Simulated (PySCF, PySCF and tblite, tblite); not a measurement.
# C₃H₆SSe: telling isomers apart by computed NMR, part 3 of 4

PySCF and tblite. Atoms count from 0. The steps go on from the part before.

### 10 Single-point energy, isomer B, conformer 1: r2SCAN/def2-TZVP in cyclohexane

The job: settings as JSON, then the geometry in Å.

```
{"job": {"xc": "r2SCAN", "basis": "def2-TZVP", "solvent": "cyclohexane", "kind": "sp"}, "charge": 0, "multiplicity": 1}
Se     2.464983    -0.305579    -0.057583
C      0.770285     0.692254     0.243537
C     -0.402873    -0.152941     0.736237
C     -1.199546    -0.099824    -0.566203
S     -0.120868     1.205515    -1.265521
H      1.866437    -1.273023    -0.951938
H      1.057116     1.538227     0.868079
H     -0.925605     0.338148     1.557123
H     -0.128701    -1.159967     1.053935
H     -1.143400    -1.005914    -1.166851
H     -2.232404     0.225775    -0.476777
```

Output:

```text
coarse grid: 44024 points
cycle   1  E = -2917.5620236878  dE = -4.700e-01  |g| = 4.022e-01  |ddm| = 2.727e+00
cycle   2  E = -2917.5449164987  dE =  1.711e-02  |g| = 4.510e-01  |ddm| = 6.736e-01
cycle   3  E = -2917.5854292336  dE = -4.051e-02  |g| = 1.352e-01  |ddm| = 3.966e-01
cycle   4  E = -2917.5900742533  dE = -4.645e-03  |g| = 3.549e-02  |ddm| = 1.342e-01
cycle   5  E = -2917.5903525496  dE = -2.783e-04  |g| = 1.176e-02  |ddm| = 3.358e-02
cycle   6  E = -2917.5903848901  dE = -3.234e-05  |g| = 3.646e-03  |ddm| = 1.165e-02
cycle   7  E = -2917.5903884727  dE = -3.583e-06  |g| = 8.713e-04  |ddm| = 3.838e-03
final grid: 90680 points
cycle   8  E = -2917.5901296485  dE = -1.274e-06  |g| = 2.273e-03  |ddm| = 9.033e-03
cycle   9  E = -2917.5901285419  dE =  1.107e-06  |g| = 3.005e-03  |ddm| = 3.652e-03
cycle  10  E = -2917.5901303006  dE = -1.759e-06  |g| = 5.973e-04  |ddm| = 2.538e-03
cycle  11  E = -2917.5901303813  dE = -8.070e-08  |g| = 1.087e-04  |ddm| = 4.875e-04
cycle  12  E = -2917.5901303839  dE = -2.638e-09  |g| = 4.223e-05  |ddm| = 1.086e-04
cycle  13  E = -2917.5901303843  dE = -4.197e-10  |g| = 1.094e-05  |ddm| = 3.504e-05
converged SCF energy = -2917.5901303843
```

Run time: 16 s. Hardware: 1 thread of Arm Neoverse V2, shared host.

This run: HOMO -5.40 eV, LUMO -1.19 eV; dipole 2.68 D.

### 11 Shieldings, isomer B, conformer 2: WP04/pcSseg-1 in cyclohexane

The job: settings as JSON, then the geometry in Å.

```
{"job": {"xc": "WP04", "basis": "pcSseg-1", "solvent": "cyclohexane", "kind": "nmr", "pop": false}, "charge": 0, "multiplicity": 1}
Se     1.537087    -1.600396    -0.705893
C      0.864035     0.064021     0.181668
C     -0.491237    -0.153459     0.845739
C     -1.303043     0.545315    -0.242723
S      0.194692     1.323371    -0.952175
H      2.620661    -0.926547    -1.379074
H      1.672697     0.440073     0.806087
H     -0.551291     0.372079     1.799079
H     -0.755641    -1.201484     1.007497
H     -1.747313    -0.134668    -0.967338
H     -2.035222     1.274366     0.093179
```

Output:

```text
coarse grid: 44024 points
cycle   1  E = -2936.4488384757  dE = -5.272e-01  |g| = 5.281e-01  |ddm| = 3.239e+00
cycle   2  E = -2936.4383187405  dE =  1.052e-02  |g| = 4.758e-01  |ddm| = 9.807e-01
cycle   3  E = -2936.4888557644  dE = -5.054e-02  |g| = 1.505e-01  |ddm| = 5.555e-01
cycle   4  E = -2936.4936208483  dE = -4.765e-03  |g| = 6.591e-02  |ddm| = 1.981e-01
cycle   5  E = -2936.4945932266  dE = -9.724e-04  |g| = 1.256e-02  |ddm| = 6.984e-02
cycle   6  E = -2936.4946272763  dE = -3.405e-05  |g| = 4.602e-03  |ddm| = 1.382e-02
cycle   7  E = -2936.4946323024  dE = -5.026e-06  |g| = 7.483e-04  |ddm| = 4.279e-03
final grid: 90680 points
cycle   8  E = -2936.4946179034  dE =  1.217e-07  |g| = 1.149e-03  |ddm| = 2.381e-03
cycle   9  E = -2936.4946173477  dE =  5.556e-07  |g| = 1.879e-03  |ddm| = 2.709e-03
cycle  10  E = -2936.4946182361  dE = -8.884e-07  |g| = 1.674e-04  |ddm| = 1.674e-03
cycle  11  E = -2936.4946182430  dE = -6.879e-09  |g| = 2.944e-05  |ddm| = 1.550e-04
cycle  12  E = -2936.4946182432  dE = -2.215e-10  |g| = 7.408e-06  |ddm| = 3.860e-05
converged SCF energy = -2936.4946182432

GIAO shielding tensors (ppm)
atom      isotropic    diamagn.    paramagn.     s11        s22        s33       span
  0 Se    1399.484    3004.703   -1605.220    692.986   1407.960   2097.506   1404.520
  1 C      108.496     250.452    -141.956     61.185    130.770    133.534     72.349
  2 C      138.234     248.659    -110.425    110.341    143.824    160.538     50.197
  3 C      141.794     251.218    -109.424    123.201    135.384    166.797     43.596
  4 S      337.424    1059.237    -721.813     13.912    294.645    703.715    689.803
  5 H       29.749      30.763      -1.014     21.523     27.245     40.478     18.956
  6 H       26.756      30.548      -3.792     19.776     28.306     32.186     12.411
  7 H       28.540      29.716      -1.176     25.361     27.002     33.256      7.894
  8 H       29.724      30.190      -0.467     25.078     28.404     35.689     10.610
  9 H       28.092      29.874      -1.782     24.969     26.795     32.512      7.542
 10 H       29.098      29.054       0.044     25.217     26.676     35.400     10.184
```

It took 11 s on 1 thread of Arm Neoverse V2, shared host.

Key values: HOMO -7.40 eV, LUMO -2.39 eV; dipole 1.75 D.

### 12 Single-point energy, isomer B, conformer 2: r2SCAN/def2-TZVP in cyclohexane

Changed since step 11:

```diff
@@ -1,2 +1,2 @@
-{"job": {"xc": "WP04", "basis": "pcSseg-1", "solvent": "cyclohexane", "kind": "nmr", "pop": false}, "charge": 0, "multiplicity": 1}
+{"job": {"xc": "r2SCAN", "basis": "def2-TZVP", "solvent": "cyclohexane", "kind": "sp"}, "charge": 0, "multiplicity": 1}
 Se     1.537087    -1.600396    -0.705893
```

Output:

```text
coarse grid: 44024 points
cycle   1  E = -2917.5617406413  dE = -4.664e-01  |g| = 4.011e-01  |ddm| = 2.728e+00
cycle   2  E = -2917.5426538208  dE =  1.909e-02  |g| = 4.571e-01  |ddm| = 7.061e-01
cycle   3  E = -2917.5850730716  dE = -4.242e-02  |g| = 1.344e-01  |ddm| = 4.057e-01
cycle   4  E = -2917.5895675094  dE = -4.494e-03  |g| = 3.615e-02  |ddm| = 1.311e-01
cycle   5  E = -2917.5898595905  dE = -2.921e-04  |g| = 1.187e-02  |ddm| = 3.470e-02
cycle   6  E = -2917.5898928112  dE = -3.322e-05  |g| = 3.624e-03  |ddm| = 1.139e-02
cycle   7  E = -2917.5898960847  dE = -3.274e-06  |g| = 8.930e-04  |ddm| = 3.758e-03
final grid: 90680 points
cycle   8  E = -2917.5896806958  dE = -1.165e-06  |g| = 2.150e-03  |ddm| = 7.089e-03
cycle   9  E = -2917.5896795250  dE =  1.171e-06  |g| = 2.936e-03  |ddm| = 3.778e-03
cycle  10  E = -2917.5896813340  dE = -1.809e-06  |g| = 5.987e-04  |ddm| = 2.567e-03
cycle  11  E = -2917.5896814111  dE = -7.706e-08  |g| = 1.174e-04  |ddm| = 4.806e-04
cycle  12  E = -2917.5896814143  dE = -3.189e-09  |g| = 4.091e-05  |ddm| = 1.098e-04
cycle  13  E = -2917.5896814146  dE = -3.829e-10  |g| = 1.064e-05  |ddm| = 3.451e-05
converged SCF energy = -2917.5896814146
```

Run time: 16 s. Hardware: 1 thread of Arm Neoverse V2, shared host.

In short: HOMO -5.41 eV, LUMO -1.26 eV; dipole 1.98 D.

### 13 Shieldings, isomer B, conformer 3: WP04/pcSseg-1 in cyclohexane

The job: settings as JSON, then the geometry in Å.

```
{"job": {"xc": "WP04", "basis": "pcSseg-1", "solvent": "cyclohexane", "kind": "nmr", "pop": false}, "charge": 0, "multiplicity": 1}
Se     2.276793    -0.433662     0.566681
C      0.533364    -0.677192    -0.400149
C     -0.358760     0.560409    -0.396665
C     -1.273395     0.079655     0.727290
S     -0.660546    -1.640587     0.572627
H      2.815822     0.444411    -0.454493
H      0.766341    -1.126750    -1.364302
H     -0.894051     0.653802    -1.342090
H      0.159167     1.498557    -0.190996
H     -1.017496     0.480904     1.706114
H     -2.341815     0.163123     0.550019
```

Output:

```text
coarse grid: 44024 points
cycle   1  E = -2936.4484715125  dE = -5.305e-01  |g| = 5.290e-01  |ddm| = 3.239e+00
cycle   2  E = -2936.4374750361  dE =  1.100e-02  |g| = 4.788e-01  |ddm| = 9.897e-01
cycle   3  E = -2936.4893300362  dE = -5.186e-02  |g| = 1.475e-01  |ddm| = 5.610e-01
cycle   4  E = -2936.4937524368  dE = -4.422e-03  |g| = 6.723e-02  |ddm| = 1.968e-01
cycle   5  E = -2936.4947890339  dE = -1.037e-03  |g| = 1.214e-02  |ddm| = 7.228e-02
cycle   6  E = -2936.4948195474  dE = -3.051e-05  |g| = 4.582e-03  |ddm| = 1.327e-02
cycle   7  E = -2936.4948246854  dE = -5.138e-06  |g| = 6.668e-04  |ddm| = 4.322e-03
final grid: 90680 points
cycle   8  E = -2936.4948115370  dE =  5.476e-08  |g| = 9.836e-04  |ddm| = 2.531e-03
cycle   9  E = -2936.4948110970  dE =  4.400e-07  |g| = 1.629e-03  |ddm| = 2.314e-03
cycle  10  E = -2936.4948117871  dE = -6.901e-07  |g| = 1.542e-04  |ddm| = 1.453e-03
cycle  11  E = -2936.4948117929  dE = -5.822e-09  |g| = 2.858e-05  |ddm| = 1.507e-04
cycle  12  E = -2936.4948117931  dE = -2.001e-10  |g| = 6.732e-06  |ddm| = 3.758e-05
converged SCF energy = -2936.4948117931

GIAO shielding tensors (ppm)
atom      isotropic    diamagn.    paramagn.     s11        s22        s33       span
  0 Se    1460.270    3004.497   -1544.227    778.588   1436.193   2166.029   1387.441
  1 C      110.577     250.279    -139.702     67.579    126.555    137.598     70.019
  2 C      130.083     248.690    -118.608     95.397    136.199    158.653     63.256
  3 C      141.719     251.157    -109.438    122.816    134.243    168.100     45.284
  4 S      386.014    1058.684    -672.671    100.751    300.577    756.713    655.962
  5 H       29.590      30.665      -1.075     20.747     26.694     41.329     20.582
  6 H       26.979      30.467      -3.487     20.405     28.176     32.357     11.952
  7 H       28.345      30.363      -2.018     25.366     26.940     32.728      7.362
  8 H       29.475      30.933      -1.458     24.719     28.674     35.032     10.313
  9 H       28.059      29.807      -1.748     24.784     26.729     32.664      7.879
 10 H       29.148      29.049       0.099     25.202     26.738     35.504     10.302
```

Wall time 11 s (1 thread of Arm Neoverse V2, shared host).

In short: HOMO -7.61 eV, LUMO -2.29 eV; dipole 2.70 D.

### 14 Single-point energy, isomer B, conformer 3: r2SCAN/def2-TZVP in cyclohexane

Changed since step 13:

```diff
@@ -1,2 +1,2 @@
-{"job": {"xc": "WP04", "basis": "pcSseg-1", "solvent": "cyclohexane", "kind": "nmr", "pop": false}, "charge": 0, "multiplicity": 1}
+{"job": {"xc": "r2SCAN", "basis": "def2-TZVP", "solvent": "cyclohexane", "kind": "sp"}, "charge": 0, "multiplicity": 1}
 Se     2.276793    -0.433662     0.566681
```

Output:

```text
coarse grid: 44024 points
cycle   1  E = -2917.5613737520  dE = -4.696e-01  |g| = 4.032e-01  |ddm| = 2.721e+00
cycle   2  E = -2917.5420102901  dE =  1.936e-02  |g| = 4.594e-01  |ddm| = 7.019e-01
cycle   3  E = -2917.5852802612  dE = -4.327e-02  |g| = 1.349e-01  |ddm| = 4.271e-01
cycle   4  E = -2917.5897690885  dE = -4.489e-03  |g| = 3.726e-02  |ddm| = 1.340e-01
cycle   5  E = -2917.5900888830  dE = -3.198e-04  |g| = 1.187e-02  |ddm| = 3.537e-02
cycle   6  E = -2917.5901206182  dE = -3.174e-05  |g| = 3.806e-03  |ddm| = 1.129e-02
cycle   7  E = -2917.5901244472  dE = -3.829e-06  |g| = 8.064e-04  |ddm| = 3.896e-03
final grid: 90680 points
cycle   8  E = -2917.5899365359  dE = -1.156e-06  |g| = 2.267e-03  |ddm| = 6.480e-03
cycle   9  E = -2917.5899354153  dE =  1.121e-06  |g| = 3.023e-03  |ddm| = 3.602e-03
cycle  10  E = -2917.5899371540  dE = -1.739e-06  |g| = 6.191e-04  |ddm| = 2.495e-03
cycle  11  E = -2917.5899372428  dE = -8.887e-08  |g| = 1.179e-04  |ddm| = 5.096e-04
cycle  12  E = -2917.5899372460  dE = -3.208e-09  |g| = 4.210e-05  |ddm| = 1.210e-04
cycle  13  E = -2917.5899372465  dE = -4.211e-10  |g| = 1.035e-05  |ddm| = 3.566e-05
converged SCF energy = -2917.5899372465
```

Run time: 16 s. Hardware: 1 thread of Arm Neoverse V2, shared host.

Key values: HOMO -5.64 eV, LUMO -1.17 eV; dipole 3.01 D.

### 15 Boltzmann average, isomer B: properties at WP04/pcSseg-1 in cyclohexane

The job: settings as JSON, then the geometry in Å.

```
{"job": {"study": "conf", "smiles": "[SeH][C@@H]1CCS1", "search": {"seed": 9465, "n_embed": 60, "ff_keep": 14, "window": 2.5, "nmax": 6, "temps": [250, 298.15, 350], "t_ref": 298.15, "order": 0.0005}, "level": {"nmr": {"xc": "WP04", "basis": "pcSseg-1", "solvent": "cyclohexane"}, "sp": {"xc": "r2SCAN", "basis": "def2-TZVP", "solvent": "cyclohexane"}}, "kind": "conf"}, "charge": 0, "multiplicity": 1}
Se     2.276793    -0.433662     0.566681
C      0.533364    -0.677192    -0.400149
C     -0.358760     0.560409    -0.396665
C     -1.273395     0.079655     0.727290
S     -0.660546    -1.640587     0.572627
H      2.815822     0.444411    -0.454493
H      0.766341    -1.126750    -1.364302
H     -0.894051     0.653802    -1.342090
H      0.159167     1.498557    -0.190996
H     -1.017496     0.480904     1.706114
H     -2.341815     0.163123     0.550019
```

Output:

```text
conformer  sym    E(xTB)   E(DFT)   G(298.15 K)  weight  dipole/D
    1     C1      0.000    0.000    0.104   0.3484    2.679
    2     C1      0.407    0.306    0.332   0.2367    1.985
    3     C1      1.359    0.144    0.000   0.4149    3.009

mean shielding (ppm) by class
class atoms           250 K   298.15 K      350 K
  0 Se 0           1388.211   1388.486   1388.711
  1 C  1            109.118    109.106    109.097
  2 C  2            131.844    131.975    132.081
  3 C  3            142.561    142.544    142.531
  4 S  4            358.976    358.549      358.2
  5 H  5             29.474      29.48     29.484
  6 H  6              27.11     27.102     27.096
  7 H  7              28.37     28.373     28.376
  8 H  8             29.441     29.447     29.452
  9 H  9             28.152     28.151      28.15
 10 H  10            29.126     29.125     29.125
```

The search (ETKDG and KDG, UFF, GFN2-xTB) embedded 60 structures, kept 3 distinct ones after the force field and 3 after xTB; 3 were carried on (window 2.5 kcal/mol at the search's own energies). Energies: r2SCAN/def2-TZVP in cyclohexane with D3(BJ).

Conformer by conformer (298 K):

| no. | group | mirror pair | ΔE xTB | ΔE DFT | ΔG | weight (%) | μ (D) | H5–Se0–C1–S4 (°) | A, B, C (GHz) |
| --- | --- | --- | --- | --- | --- | --- | --- | --- | --- |
| 1 | C1 | no | 0.00 | 0.00 | 0.10 | 34.8 | 2.68 | -52 | 5.59, 1.38, 1.23 |
| 2 | C1 | no | 0.41 | 0.31 | 0.33 | 23.7 | 1.99 | 66 | 5.49, 1.42, 1.25 |
| 3 | C1 | no | 1.36 | 0.14 | 0.00 | 41.5 | 3.01 | -175 | 5.47, 1.42, 1.26 |

Energies in kcal/mol. ΔG holds xTB vibrations and rotation, symmetry numbers and mirror pairs.

Weights (%) by temperature:

| no. | 250 K | 298 K | 350 K |
| --- | --- | --- | --- |
| 3 | 42.3 | 41.5 | 40.8 |
| 1 | 35.6 | 34.8 | 34.2 |
| 2 | 22.1 | 23.7 | 25.0 |

How the weights hang on the way they are made:

| scheme | 3 | 1 | 2 | mean μ (D) |
| --- | --- | --- | --- | --- |
| DFT free energy | 41 | 35 | 24 | 2.65 |
| DFT energy, symmetry counted | 33 | 42 | 25 | 2.61 |
| DFT energy alone | 33 | 42 | 25 | 2.61 |
| xTB energy, symmetry counted | 6 | 62 | 31 | 2.48 |
| xTB free energy | 9 | 58 | 33 | 2.48 |
| lowest conformer only | 100 | 0 | 0 | 3.01 |
| equal weights | 33 | 33 | 33 | 2.56 |
| conformers found from three starts alone | 0 | 0 | 100 | 1.99 |

Shifts against references run at the same level (13C TMS 175.4, 1H TMS 31.99 ppm of shielding), by class of atoms, at 298 K:

| atoms | environment | no. 3 | no. 1 | no. 2 | average |
| --- | --- | --- | --- | --- | --- |
| C1 | sp3 CH bonded to S and Se | 64.8 | 67.6 | 66.9 | 66.3 |
| C2 | sp3 CH2 in a ring | 45.3 | 45.4 | 37.2 | 43.4 |
| C3 | sp3 CH2 bonded to S | 33.7 | 31.4 | 33.6 | 32.9 |
| H6 | hydrogen on an sp3 CH bonded to S and Se | 5.01 | 4.50 | 5.23 | 4.89 |
| H9 | hydrogen on an sp3 CH2 bonded to S | 3.93 | 3.69 | 3.90 | 3.84 |
| H7 | hydrogen on an sp3 CH2 in a ring | 3.64 | 3.70 | 3.45 | 3.62 |
| H10 | hydrogen on an sp3 CH2 bonded to S | 2.84 | 2.87 | 2.89 | 2.86 |
| H8 | hydrogen on an sp3 CH2 in a ring | 2.51 | 2.76 | 2.27 | 2.54 |
| H5 | hydrogen on a selenium bonded to C | 2.40 | 2.82 | 2.24 | 2.51 |
| Se0 | selenium bonded to C, H | 1460 (σ) | 1296 (σ) | 1399 (σ) | 1388 (σ) |
| S4 | sulfide sulfur | 386 (σ) | 340 (σ) | 337 (σ) | 359 (σ) |

Effective distances for nuclear Overhauser effects, ⟨r⁻⁶⟩^(−1/6) over all pairs of two classes (Å): H7···H8 1.77; H9···H10 1.79; H6···H7 2.43; H7···H10 2.43; H8···H9 2.45; H5···H6 2.88; H6···H8 2.94; H8···H10 2.94.

(Part 3 of 4 ends here.)
